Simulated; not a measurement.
# In2P3: a trial structure relaxed, part 3 of 3

Aim: relax In2P3 from this start, tetradymite type (R-3m, No. 166), and see where it ends.

DFT PBE, scalar-relativistic, plane waves, PAW.

## (4) Relaxing cell and atoms (candidate A)

Contents of input.yaml:

```yaml
crystal:
  lattice:
    - [1.9181243804, 1.1074296273, 8.1213307415]
    - [-1.9181243804, 1.1074296273, 8.1213307415]
    - [0.0, -2.2148592547, 8.1213307415]
  atoms:
    - { symbol: In, position: [0.3969395826, 0.3969395826, 0.3969395826] }
    - { symbol: In, position: [0.6030604174, 0.6030604174, 0.6030604174] }
    - { symbol: P, position: [0.0, 0.0, 0.0] }
    - { symbol: P, position: [0.1891036203, 0.1891036203, 0.1891036203] }
    - { symbol: P, position: [0.8108963797, 0.8108963797, 0.8108963797] }
basis:
  ecutwfc: 420
kpoints:
  mp_grid: { grid: [12, 12, 12] }
hamiltonian:
  xc: pbe
scf:
  occupations: { method: gaussian, width: 0.1 }
output:
  forces: true
  stress: true
  eigenvalues: true
relax:
  adjacent_minimum: "off"
  f_tol: 0.01
  max_steps: 80
  cell: { stress_tol: 0.05 }
```

Run with:

```bash
> dft run input.yaml --threads 1 --pin off --max-ram 2560MiB --backend cpu --events-out ev --progress --plain --runs-dir out
```

The program printed:

```text
Warning: RAYON_NUM_THREADS=1 ignored (pool sized by the plan → 1); use --threads N
basis.fft_grid_basis auto: the FFT boxes are laid along the combinations [[1, 0, -1], [0, 1, -1], [0, 0, 1]] of the cell's own vectors, 3.836, 3.836 and 8.418 Å long. The dense box has 27×27×60 points. Along the cell's own vectors, as sized, it would have 60×60×60, 4.94 times as many. Of the 12 symmetry operations that the crystal satisfies within crystal.symmetry.tolerance (time reversal apart; of a slab, those that keep its plane) the dense box along the cell's own vectors carries 12, and the one as laid loses 8 of those. basis.fft_grid_basis: typed keeps the cell's own vectors: state it where this run's energies or levels are differenced outside the engine with another run's, or held beside a run that keeps those vectors.
Engine: dft, x86_64-unknown-linux-gnu
Pseudopotentials: kind: paw
Pseudopotential: In, paw, valence charge 13, recommended cutoff 420 eV (normal), In.paw
Pseudopotential: P, paw, valence charge 5, recommended cutoff 420 eV (normal), P.paw
Functional definition: PBE
  parameter kappa = 0.804
  parameter beta = 0.06672455060314922
  exchange = pbe_x(kappa = kappa, mu = beta*pi^2/3)
  correlation = pbe_c(beta = beta)
Crystal: 5 atoms, lattice volume = 103.507 Å³
Basis set: ecut = 420 eV, 2001 PW (Γ), FFT grids on a1−a3, a2−a3, a3, exchange–correlation on 54×54×120 points (8 copies of the dense FFT grid, shifted against one another)
Bands: 26, of which v1, the nominal top of the filled ones, is band 21 counted from 1 (20 counted from 0)
Symmetry: 12 space group operations
Space group: R-3m (ITA 166), of the structure as read, at distance tolerance 4.7e-5 Å
k-points: 189 of 1728
Non-local potential: In, projectors of the file, l = 0: 2, l = 1: 2, l = 2: 2, l = 3: 2
Non-local potential: P, projectors of the file, l = 0: 2, l = 1: 2, l = 2: 2
PAW form: soft (Blöchl's): semilocal exchange-correlation on the pseudo side does not see the compensation charge
PAW one-centre angular grid: In, 590 points (default); XC on 64 Gauss nodes
PAW one-centre angular grid: P, 110 points (default); XC on 64 Gauss nodes
Initial density: superposition of atomic densities (neutral atoms: chi_scale 0, normalization atom), corrected by the library's trained network
Initial wavefunctions: pseudopotential atomic-orbital guess
Functional: x = pbe(κ = 0.804, μ = 0.2195149727645171), c = pbe(β = 0.06672455060314922)
SCF iter   1: F=—  HF=-13462.378670 eV  |F-HF|=—  |Δ(HF+E_count)|=         —  Δρ=2.01e-3  dr2=1.05e-2  ethr=1.77e-3  ⟨swp⟩=8.1  Hψ=26382  notcnv=0
preconditioner: auto → Kerker (q_TF=auto, 2.338 Å⁻¹)  [metal: Δε(μ)=0.006 eV  Ē_g=12.366 eV  σ=0.100 eV  W_gap=0.03  n_scr=30 (ndim 8)  ℏωp=23.4 eV  f_vac=0.000  D(μ)=1.94/eV (n_scr^D=4)]
SCF iter   2: F=—  HF=-13462.373505 eV  |F-HF|=—  |Δ(HF+E_count)|=   5.16e-3  Δρ=1.21e-3  dr2=3.02e-3  ethr=2.55e-5  ⟨swp⟩=2.4  Hψ=10394  notcnv=0  defer=2
SCF iter   3: F=—  HF=-13462.373211 eV  |F-HF|=—  |Δ(HF+E_count)|=   2.95e-4  Δρ=4.99e-4  dr2=9.74e-4  ethr=7.37e-6  ⟨swp⟩=2.2  Hψ=8471  notcnv=0  defer=2
SCF iter   4: F=—  HF=-13462.373109 eV  |F-HF|=—  |Δ(HF+E_count)|=   1.02e-4  Δρ=2.97e-4  dr2=2.41e-4  ethr=2.38e-6  ⟨swp⟩=1.0  Hψ=4699  notcnv=0  defer=2
SCF iter   5: F=—  HF=-13462.373083 eV  |F-HF|=—  |Δ(HF+E_count)|=   2.55e-5  Δρ=5.53e-5  dr2=4.18e-6  ethr=5.88e-7  ⟨swp⟩=3.0  Hψ=8852  notcnv=0  defer=2
SCF iter   6: F=—  HF=-13462.373087 eV  |F-HF|=—  |Δ(HF+E_count)|=   3.40e-6  Δρ=1.68e-5  dr2=5.29e-7  ethr=1.02e-8  ⟨swp⟩=2.9  Hψ=9585  notcnv=0  defer=2
SCF iter   7: F=-13462.373087 eV  HF=-13462.373087 eV  |F-HF|=6.15e-10  |Δ(HF+E_count)|=   2.76e-8  Δρ=4.38e-6  dr2=1.78e-8  ethr=2.44e-10  ⟨swp⟩=10.1  Hψ=25682  notcnv=0
SCF 1 converged in 7 iterations: F = -13462.373087 eV  dr2 = 1.78e-8
relax step   1: F+E_penalty+E_count = -13462.37308677 eV  Δ(F+E_penalty+E_count) = +0.000e0 eV  max|allowed force component| = 9.396e-2 eV/Å  Δτ_max = 0.0000 Å  P = +0.072 GPa  Ω = 103.507 Å³  (7 SCF iters, dr2 threshold 1.00e-7 eV, accepted)
Crystal: 5 atoms, lattice volume = 103.895 Å³
Basis set: ecut = 420 eV, 2019 PW (Γ), FFT grids on a1−a3, a2−a3, a3, exchange–correlation on 54×54×120 points (8 copies of the dense FFT grid, shifted against one another)
Initial density: handed on by an earlier stage of this run
Initial wavefunctions: those handed on with the density
iter 1 solved again at ethr=1.48e-6 eV; its pass at ethr=3.10e-3 eV (dr2=6.07e-4 eV) is discarded
SCF iter   1: F=—  HF=-13462.373676 eV  |F-HF|=—  |Δ(HF+E_count)|=         —  Δρ=8.75e-4  dr2=5.40e-4  ethr=1.48e-6  ⟨swp⟩=3.0  Hψ=29364  notcnv=0
preconditioner: auto → Kerker (q_TF=auto, 2.337 Å⁻¹)  [metal: Δε(μ)=0.019 eV  Ē_g=12.335 eV  σ=0.100 eV  W_gap=0.11  n_scr=30 (ndim 8)  ℏωp=23.3 eV  f_vac=0.000  D(μ)=2.02/eV (n_scr^D=4)]
SCF iter   2: F=—  HF=-13462.373557 eV  |F-HF|=—  |Δ(HF+E_count)|=   1.19e-4  Δρ=4.38e-4  dr2=1.61e-4  ethr=1.32e-6  ⟨swp⟩=2.4  Hψ=8887  notcnv=0
SCF iter   3: F=—  HF=-13462.373532 eV  |F-HF|=—  |Δ(HF+E_count)|=   2.53e-5  Δρ=1.05e-4  dr2=3.98e-5  ethr=3.92e-7  ⟨swp⟩=2.8  Hψ=8838  notcnv=0
SCF iter   4: F=—  HF=-13462.373527 eV  |F-HF|=—  |Δ(HF+E_count)|=   4.45e-6  Δρ=2.62e-5  dr2=3.19e-6  ethr=9.71e-8  ⟨swp⟩=2.3  Hψ=6247  notcnv=0
SCF iter   5: F=-13462.373527 eV  HF=-13462.373527 eV  |F-HF|=9.08e-8  |Δ(HF+E_count)|=   2.26e-7  Δρ=9.48e-6  dr2=2.02e-7  ethr=1.22e-9  ⟨swp⟩=5.5  Hψ=25838  notcnv=0
SCF 2 converged in 5 iterations: F = -13462.373527 eV  dr2 = 2.02e-7
relax step   2: F+E_penalty+E_count = -13462.37352694 eV  Δ(F+E_penalty+E_count) = -4.402e-4 eV  max|allowed force component| = 9.633e-2 eV/Å  Δτ_max = 0.0156 Å  P = -0.229 GPa  Ω = 103.895 Å³  energy of the carried Pulay correction = -9.698e-5 eV  (5 SCF iters, dr2 threshold 5.00e-7 eV, accepted)
Crystal: 5 atoms, lattice volume = 103.785 Å³
iter 1 solved again at ethr=5.28e-7 eV; its pass at ethr=3.10e-3 eV (dr2=2.17e-4 eV) is discarded
SCF iter   1: F=—  HF=-13462.374797 eV  |F-HF|=—  |Δ(HF+E_count)|=         —  Δρ=4.79e-4  dr2=2.06e-4  ethr=5.28e-7  ⟨swp⟩=3.0  Hψ=28813  notcnv=0
preconditioner: auto → Kerker (q_TF=auto, 2.337 Å⁻¹)  [metal: Δε(μ)=0.009 eV  Ē_g=12.342 eV  σ=0.100 eV  W_gap=0.05  n_scr=30 (ndim 8)  ℏωp=23.3 eV  f_vac=0.000  D(μ)=2.05/eV (n_scr^D=4)]
SCF iter   2: F=—  HF=-13462.374758 eV  |F-HF|=—  |Δ(HF+E_count)|=   3.97e-5  Δρ=2.28e-4  dr2=4.37e-5  ethr=5.02e-7  ⟨swp⟩=2.0  Hψ=8779  notcnv=0
SCF iter   3: F=—  HF=-13462.374751 eV  |F-HF|=—  |Δ(HF+E_count)|=   6.63e-6  Δρ=4.68e-5  dr2=3.93e-6  ethr=1.07e-7  ⟨swp⟩=2.5  Hψ=8448  notcnv=0
SCF iter   4: F=-13462.374751 eV  HF=-13462.374751 eV  |F-HF|=2.40e-7  |Δ(HF+E_count)|=   2.02e-7  Δρ=1.11e-5  dr2=4.42e-7  ethr=1.22e-9  ⟨swp⟩=6.2  Hψ=24880  notcnv=0
SCF 3 converged in 4 iterations: F = -13462.374751 eV  dr2 = 4.42e-7
relax step   3: F+E_penalty+E_count = -13462.37475062 eV  Δ(F+E_penalty+E_count) = -1.224e-3 eV  max|allowed force component| = 2.423e-2 eV/Å  Δτ_max = 0.0091 Å  P = -0.068 GPa  Ω = 103.785 Å³  energy of the carried Pulay correction = -6.966e-5 eV  (4 SCF iters, dr2 threshold 5.00e-7 eV, accepted)
iter 1 solved again at ethr=1.76e-7 eV; its pass at ethr=3.10e-3 eV (dr2=7.20e-5 eV) is discarded
SCF iter   1: F=—  HF=-13462.374920 eV  |F-HF|=—  |Δ(HF+E_count)|=         —  Δρ=1.74e-4  dr2=7.19e-5  ethr=1.76e-7  ⟨swp⟩=3.0  Hψ=27693  notcnv=0
preconditioner: auto → Kerker (q_TF=auto, 2.337 Å⁻¹)  [metal: Δε(μ)=0.007 eV  Ē_g=12.343 eV  σ=0.100 eV  W_gap=0.04  n_scr=30 (ndim 8)  ℏωp=23.3 eV  f_vac=0.000  D(μ)=2.05/eV (n_scr^D=4)]
SCF iter   2: F=—  HF=-13462.374916 eV  |F-HF|=—  |Δ(HF+E_count)|=   4.04e-6  Δρ=8.82e-5  dr2=2.00e-5  ethr=1.75e-7  ⟨swp⟩=1.2  Hψ=4958  notcnv=0
SCF iter   3: F=—  HF=-13462.374913 eV  |F-HF|=—  |Δ(HF+E_count)|=   2.78e-6  Δρ=1.85e-5  dr2=1.49e-6  ethr=4.87e-8  ⟨swp⟩=1.9  Hψ=5553  notcnv=0
SCF iter   4: F=—  HF=-13462.374913 eV  |F-HF|=—  |Δ(HF+E_count)|=   2.77e-7  Δρ=6.27e-6  dr2=1.15e-7  ethr=3.63e-9  ⟨swp⟩=1.9  Hψ=5674  notcnv=0
SCF iter   5: F=-13462.374913 eV  HF=-13462.374913 eV  |F-HF|=4.75e-9  |Δ(HF+E_count)|=   1.56e-8  Δρ=2.77e-6  dr2=1.30e-8  ethr=8.95e-11  ⟨swp⟩=8.2  Hψ=22738  notcnv=0
SCF 4 converged in 5 iterations: F = -13462.374913 eV  dr2 = 1.30e-8
relax step   4: F+E_penalty+E_count = -13462.37491286 eV  Δ(F+E_penalty+E_count) = -1.622e-4 eV  max|allowed force component| = 1.340e-2 eV/Å  Δτ_max = 0.0027 Å  P = -0.012 GPa  Ω = 103.785 Å³  energy of the carried Pulay correction = -6.951e-5 eV  (5 SCF iters, dr2 threshold 3.67e-8 eV, accepted)
Crystal: 5 atoms, lattice volume = 103.857 Å³
iter 1 solved again at ethr=1.04e-7 eV; its pass at ethr=3.10e-3 eV (dr2=4.25e-5 eV) is discarded
SCF iter   1: F=—  HF=-13462.374943 eV  |F-HF|=—  |Δ(HF+E_count)|=         —  Δρ=1.23e-4  dr2=4.11e-5  ethr=1.04e-7  ⟨swp⟩=3.0  Hψ=28305  notcnv=0
preconditioner: auto → Kerker (q_TF=auto, 2.337 Å⁻¹)  [metal: Δε(μ)=0.012 eV  Ē_g=12.340 eV  σ=0.100 eV  W_gap=0.07  n_scr=30 (ndim 8)  ℏωp=23.3 eV  f_vac=0.000  D(μ)=2.05/eV (n_scr^D=4)]
SCF iter   2: F=—  HF=-13462.374942 eV  |F-HF|=—  |Δ(HF+E_count)|=   1.17e-6  Δρ=7.02e-5  dr2=1.47e-5  ethr=1.00e-7  ⟨swp⟩=1.0  Hψ=4914  notcnv=0
SCF iter   3: F=—  HF=-13462.374938 eV  |F-HF|=—  |Δ(HF+E_count)|=   4.60e-6  Δρ=1.46e-5  dr2=1.20e-6  ethr=3.58e-8  ⟨swp⟩=1.8  Hψ=5234  notcnv=0
SCF iter   4: F=—  HF=-13462.374937 eV  |F-HF|=—  |Δ(HF+E_count)|=   1.72e-7  Δρ=6.42e-6  dr2=1.49e-7  ethr=2.94e-9  ⟨swp⟩=2.1  Hψ=5733  notcnv=0
SCF iter   5: F=-13462.374937 eV  HF=-13462.374937 eV  |F-HF|=7.04e-10  |Δ(HF+E_count)|=   1.82e-8  Δρ=2.63e-6  dr2=7.93e-9  ethr=2.74e-11  ⟨swp⟩=6.5  Hψ=27003  notcnv=0
SCF 5 converged in 5 iterations: F = -13462.374937 eV  dr2 = 7.93e-9
relax step   5: F+E_penalty+E_count = -13462.37493741 eV  Δ(F+E_penalty+E_count) = -2.455e-5 eV  max|allowed force component| = 9.935e-4 eV/Å  Δτ_max = 0.0021 Å  P = -0.012 GPa  Ω = 103.857 Å³  energy of the carried Pulay correction = -8.767e-5 eV  (5 SCF iters, dr2 threshold 1.12e-8 eV, accepted)
Initial wavefunctions: pseudopotential atomic-orbital guess (no wavefunctions were taken with the density)
iter 1 solved again at ethr=1.48e-6 eV; its pass at ethr=3.10e-3 eV (dr2=6.07e-4 eV) is discarded
SCF iter   1: F=—  HF=-13462.375032 eV  |F-HF|=—  |Δ(HF+E_count)|=         —  Δρ=9.49e-6  dr2=2.36e-8  ethr=1.48e-6  ⟨swp⟩=3.0  Hψ=38040  notcnv=0
eigensolver tolerance schedule: the retry pair's looser diagonalisation over-reported the residual by 25697.54 of it (diagonalisation noise at an unbounded share of the residual, at the tolerance the schedule requests for it); recorded, not acted on — ethr = c·dr2/N_el stays at c = 1.0e-1
preconditioner: auto → Kerker (q_TF=auto, 2.337 Å⁻¹)  [metal: Δε(μ)=0.011 eV  Ē_g=12.339 eV  σ=0.100 eV  W_gap=0.06  n_scr=30 (ndim 8)  ℏωp=23.3 eV  f_vac=0.000  D(μ)=2.06/eV (n_scr^D=4)]
SCF iter   2: F=—  HF=-13462.375032 eV  |F-HF|=—  |Δ(HF+E_count)|=   1.11e-7  Δρ=4.76e-6  dr2=9.40e-9  ethr=5.76e-11  ⟨swp⟩=4.0  Hψ=13772  notcnv=0
SCF iter   3: F=—  HF=-13462.375032 eV  |F-HF|=—  |Δ(HF+E_count)|=   2.77e-8  Δρ=2.56e-6  dr2=3.58e-9  ethr=2.29e-11  ⟨swp⟩=2.3  Hψ=8785  notcnv=0
SCF iter   4: F=—  HF=-13462.375032 eV  |F-HF|=—  |Δ(HF+E_count)|=   1.04e-8  Δρ=4.84e-7  dr2=4.65e-10  ethr=8.74e-12  ⟨swp⟩=2.3  Hψ=8168  notcnv=0
SCF iter   5: F=-13462.375032 eV  HF=-13462.375032 eV  |F-HF|=4.55e-11  |Δ(HF+E_count)|=  1.11e-10  Δρ=1.12e-7  dr2=4.95e-11  ethr=1.00e-12  ⟨swp⟩=6.1  Hψ=25810  notcnv=0
SCF 6 converged in 5 iterations: F = -13462.375032 eV  dr2 = 4.95e-11
relax step   6: F+E_penalty+E_count = -13462.37503227 eV  Δ(F+E_penalty+E_count) = -9.486e-5 eV  max|allowed force component| = 9.955e-4 eV/Å  Δτ_max = 0.0000 Å  P = -0.011 GPa  Ω = 103.857 Å³  stress off target by 1.21e-2 GPa  SCF on the basis re-selected at this cell (its energy is not comparable with the rows above)  (5 SCF iters)
basis re-selected at this cell: Δ(F+E_penalty+E_count) = -9.486e-5 eV, ΔP = +0.000 GPa vs the last step (what re-selecting the basis moved, of the pressure what is left beyond the Pulay correction that the steps carried, after the strain that the cell walked since its last selection, with what the two solves' SCF thresholds leave and, on support functions, any second-order correction that the steps lacked; it is no measure of the basis error at this ecutwfc). This SCF's stress stands 1.21e-2 GPa from its target on what of the cell is left free (relax.cell.stress_tol is 5.00e-2 GPa) and its largest allowed force component is 9.96e-4 eV/Å (relax.f_tol is 1.00e-2 eV/Å): within both
SCF converged after 5 iterations
Free energy (F): -13462.375032 eV
Harris-Foulkes:  -13462.375032 eV  (|F-HF|=4.55e-11)
Internal energy: -13462.364753 eV  (E = F + TS)
E sigma→0 (E₀):  -13462.369893 eV
Entropy (-TS):   -0.010279 eV (-2.056 meV/atom)
Fermi energy:    9.256076 eV
--- Per-component energies (eV) ---
  E_band       = -20.703356
  E_kinetic    = 691.136651
  E_local      = -2583.763273  (includes V_loc(G=0)·N_el)
  E_nonlocal   = 835.231810
  E_hartree    = 1021.011459
  E_xc         = -614.246886
  E_vxc        = -379.801659  (∫ρ·V_xc dr)
  E_paw        = -10015.461025  (= ΣΔE_a)
  E_vpaw       = -625.529802  (= ΣTr[D̂ρ^β])
  E_aug_tail   = 0.000061  (compensation charges beyond the density's cutoff)
  E_ewald      = -2796.273551
  E_smearing   = -0.010279  (= −TS)
  E_closure    = 0.000000  (closes the sum)
  Σ components = -13462.375032   (vs F -13462.375032, Δ=0.00e0)
--- Forces (eV/Å), atoms counted from 1 ---
  atom   1  In     0.00000000    -0.00000000     0.00099551
  atom   2  In     0.00000000     0.00000000    -0.00099551
  atom   3  P      0.00000000     0.00000000     0.00000000
  atom   4  P      0.00000000     0.00000000    -0.00098512
  atom   5  P      0.00000000    -0.00000000     0.00098512
  max |Σ_I F_I| component: 2.17e-19 eV/Å
--- Stress (GPa, compression-positive) ---
       -0.011111       0.000000      -0.000000
        0.000000      -0.011111       0.000000
       -0.000000       0.000000      -0.012055
  P = ⅓ Tr σ = -0.0114 GPa (-0.114 kbar)
--- Band table (eV; the first three rows and the last of 189) ---
  k-point 0: bands = ["-5.1779", "-5.1779", "-5.1406", "-5.1364", "-5.1364", "-5.1145", "-5.0945", "-5.0945", "-5.0419", "-5.0419", "-4.4548", "-2.4206", "0.3216", "4.4892", "5.6745", "6.5939", "6.5939", "8.3009", "8.9539", "8.9539", "10.0911", "10.0911", "11.1875", "12.4189", "13.2065", "13.2065"]
  k-point 1: bands = ["-5.1955", "-5.1723", "-5.1410", "-5.1311", "-5.1305", "-5.1151", "-5.0949", "-5.0924", "-5.0533", "-5.0410", "-4.3739", "-2.3258", "0.3842", "4.2948", "5.7038", "6.1954", "6.4449", "8.3859", "8.8445", "8.8652", "9.7269", "10.1937", "11.5669", "12.2077", "12.9266", "13.4435"]
  k-point 2: bands = ["-5.2416", "-5.1593", "-5.1548", "-5.1235", "-5.1175", "-5.1126", "-5.0910", "-5.0815", "-5.0703", "-5.0384", "-4.1365", "-2.0530", "0.5406", "3.6672", "5.6111", "5.9781", "6.1095", "7.4894", "8.4874", "8.5551", "10.0461", "10.5267", "11.1053", "12.3102", "13.4832", "13.9395"]
  k-point 188: bands = ["-5.1781", "-5.1781", "-5.1407", "-5.1360", "-5.1360", "-5.1063", "-5.0960", "-5.0960", "-5.0406", "-5.0406", "-4.4220", "-2.6289", "1.1433", "2.7721", "6.5947", "6.5947", "7.2618", "8.3349", "9.0050", "9.0050", "9.9426", "9.9426", "10.3515", "12.8090", "13.2483", "13.9153"]
--- Relaxed structure (5 steps of the walk, 5 accepted, 1 SCFs on fresh bases) ---
  F+E_penalty+E_count = -13462.37503227 eV   max|allowed force component| = 9.955e-4 eV/Å   (the final SCF, on the basis selected at the relaxed cell)
  cell:  # Å, volume = 103.8574 Å³
    - [1.9165850387320165, 1.1065408880199898, 8.161884534458238]
    - [-1.9165850387320165, 1.1065408880199898, 8.161884534458238]
    - [8.277733697460801e-34, -2.2130817760902297, 8.161884534451426]
  atoms:
    - { symbol: In, position: [0.3970353074905509, 0.3970353074905509, 0.3970353074905508] }
    - { symbol: In, position: [0.6029646925094492, 0.6029646925094492, 0.6029646925094491] }
    - { symbol: P, position: [4.483393684907028e-20, 4.4833936849070293e-20, 4.483393684841433e-20] }
    - { symbol: P, position: [0.1885357705804038, 0.1885357705804038, 0.18853577058040377] }
    - { symbol: P, position: [0.8114642294195963, 0.8114642294195963, 0.8114642294195961] }
```

It took 3.3 min on 1 thread of Intel Xeon Platinum 8259CL at 2.50GHz (Skylake/Cascade Lake), shared host; peak memory 0.72 GiB.

Relaxation path:

| step | energy from step 1 (eV/cell) | largest force component (eV/Å) | pressure (GPa) | volume (Å³) |
| --- | --- | --- | --- | --- |
| 1 | 0.0000 | 0.0940 | 0.07 | 103.51 |
| 2 | -0.0004 | 0.0963 | -0.23 | 103.89 |
| 3 | -0.0017 | 0.0242 | -0.07 | 103.79 |
| 4 | -0.0018 | 0.0134 | -0.01 | 103.78 |
| 5 | -0.0019 | 0.0010 | -0.01 | 103.86 |
| 6 | -0.0019 | 0.0010 | -0.01 | 103.86 |

Step 1 is the start. Step 6 repeats the geometry before it on a plane-wave basis chosen anew for that cell, so its energy need not be comparable with the rows above.

Lengths and angles in the start's conventional setting:

|  | before | after | change |
| --- | --- | --- | --- |
| a (Å) | 3.836 | 3.833 | -0.1 % |
| b (Å) | 3.836 | 3.833 | -0.1 % |
| c (Å) | 24.364 | 24.486 | +0.5 % |
| volume (Å³/atom) | 20.70 | 20.77 | +0.3 % |
| shortest distance (Å) | 2.470 | 2.459 | -0.5 % |
| space group (0.01 Å) | R-3m | R-3m | same |

The run keeps the 12 symmetry operations of the start, so it could not have lowered the symmetry.

## (5) The same system, input altered

Contents of input.yaml:

```yaml
crystal:
  lattice:
    - [1.9165850387, 1.106540888, 8.1618845345]
    - [-1.9165850387, 1.106540888, 8.1618845345]
    - [0.0, -2.2130817761, 8.1618845345]
  atoms:
    - { symbol: In, position: [0.3970353075, 0.3970353075, 0.3970353075] }
    - { symbol: In, position: [0.6029646925, 0.6029646925, 0.6029646925] }
    - { symbol: P, position: [0.0, 0.0, 0.0] }
    - { symbol: P, position: [0.1885357706, 0.1885357706, 0.1885357706] }
    - { symbol: P, position: [0.8114642294, 0.8114642294, 0.8114642294] }
basis:
  ecutwfc: 420
kpoints:
  mp_grid: { grid: [12, 12, 12] }
hamiltonian:
  xc: pbe
scf:
  occupations: { method: fermi_dirac, width: 2.0 }
  max_iter: 50
output:
  forces: true
  eigenvalues: true
  stress: true
```

Run with:

```bash
> dft run input.yaml --threads 1 --pin off --max-ram 2560MiB --backend cpu --events-out ev --progress --plain --runs-dir out
```

The program printed (excerpt; [...] marks lines left out):

```text
Warning: RAYON_NUM_THREADS=1 ignored (pool sized by the plan → 1); use --threads N
[...]
band count auto-derived: 69 (N_el = 41.0; filled up to band 21; 26 by the electrons, moments and atoms)
[...]
[... 4 set-up lines as earlier in the session ...]
[...]
  atom   2  In     0.00000000     0.00000000    -0.82821516
  atom   3  P      0.00000000     0.00000000    -0.00000000
  atom   4  P      0.00000000    -0.00000000     0.21560713
  atom   5  P      0.00000000     0.00000000    -0.21560713
[...]
--- Stress (GPa, compression-positive) ---
       15.613549       0.000000      -0.000000
        0.000000      15.613549       0.000000
       -0.000000       0.000000      15.571830
  P = ⅓ Tr σ = 15.5996 GPa (155.996 kbar)
--- Band table (eV; the first three rows and the last of 189) ---
[...]
```

It took 66 s on 1 thread of Intel Xeon Platinum 8259CL at 2.50GHz (Skylake/Cascade Lake), shared host; peak memory 1.1 GiB.

## (6) Can this result be trusted?

The program finished normally. It gives a pressure of 16 GPa, far from the sound run.

The suspect setting: scf.occupations.method is fermi_dirac; scf.occupations.width is 2.0. A smearing of this width stands for electrons at many thousands of kelvin; it empties bonding states and fills antibonding ones. A Fermi-Dirac width of 2 eV is an electron temperature of 23200 K.

The way back: set scf.occupations.method to gaussian and scf.occupations.width to 0.1.

| run | ending | energy change | pressure (GPa) | gap (eV) | force (eV/Å) | cycles | time |
| --- | --- | --- | --- | --- | --- | --- | --- |
| step 4 | converged | 0 | 0.0 | 0.00 | 0.00 | - | 3.3 min |
| altered | converged | +100.0 meV/atom (σ→0) | 15.6 | 0.00 | 0.83 | 7 | 66 s |

Changing the smearing moves the energy by +100.0 meV/atom (σ→0 values), and the pressure goes from 0.0 to 15.6 GPa and the largest force goes from 0.00 to 0.83 eV/Å.

## (7) What came out

What follows sums up all 3 parts.

Formation energies count from the elements, computed with the same settings in runs not shown here.

Rows marked E are candidates relaxed earlier by the same steps.

```
candidate                                     start  space group at the end  atoms  volume (Å³/atom)  energy above the lowest (meV/atom)  gap on the mesh (eV)  formation energy (eV/atom)
        A          tetradymite type (R-3m, No. 166)                    R-3m      5             20.77                                 0.0                  0.00                      +0.068
       E1  A-type sesquioxide type (P-3m1, No. 164)                   P-3m1      5             22.16                               109.7                  0.00                      +0.178
```

The lowest is A, in R-3m; E1 follows 110 meV/atom higher. The ranking holds among these candidates alone. The lowest formation energy here, +0.07 eV/atom, is positive, so the elements lie lower than the structures tried; another structure of the compound can lie lower.
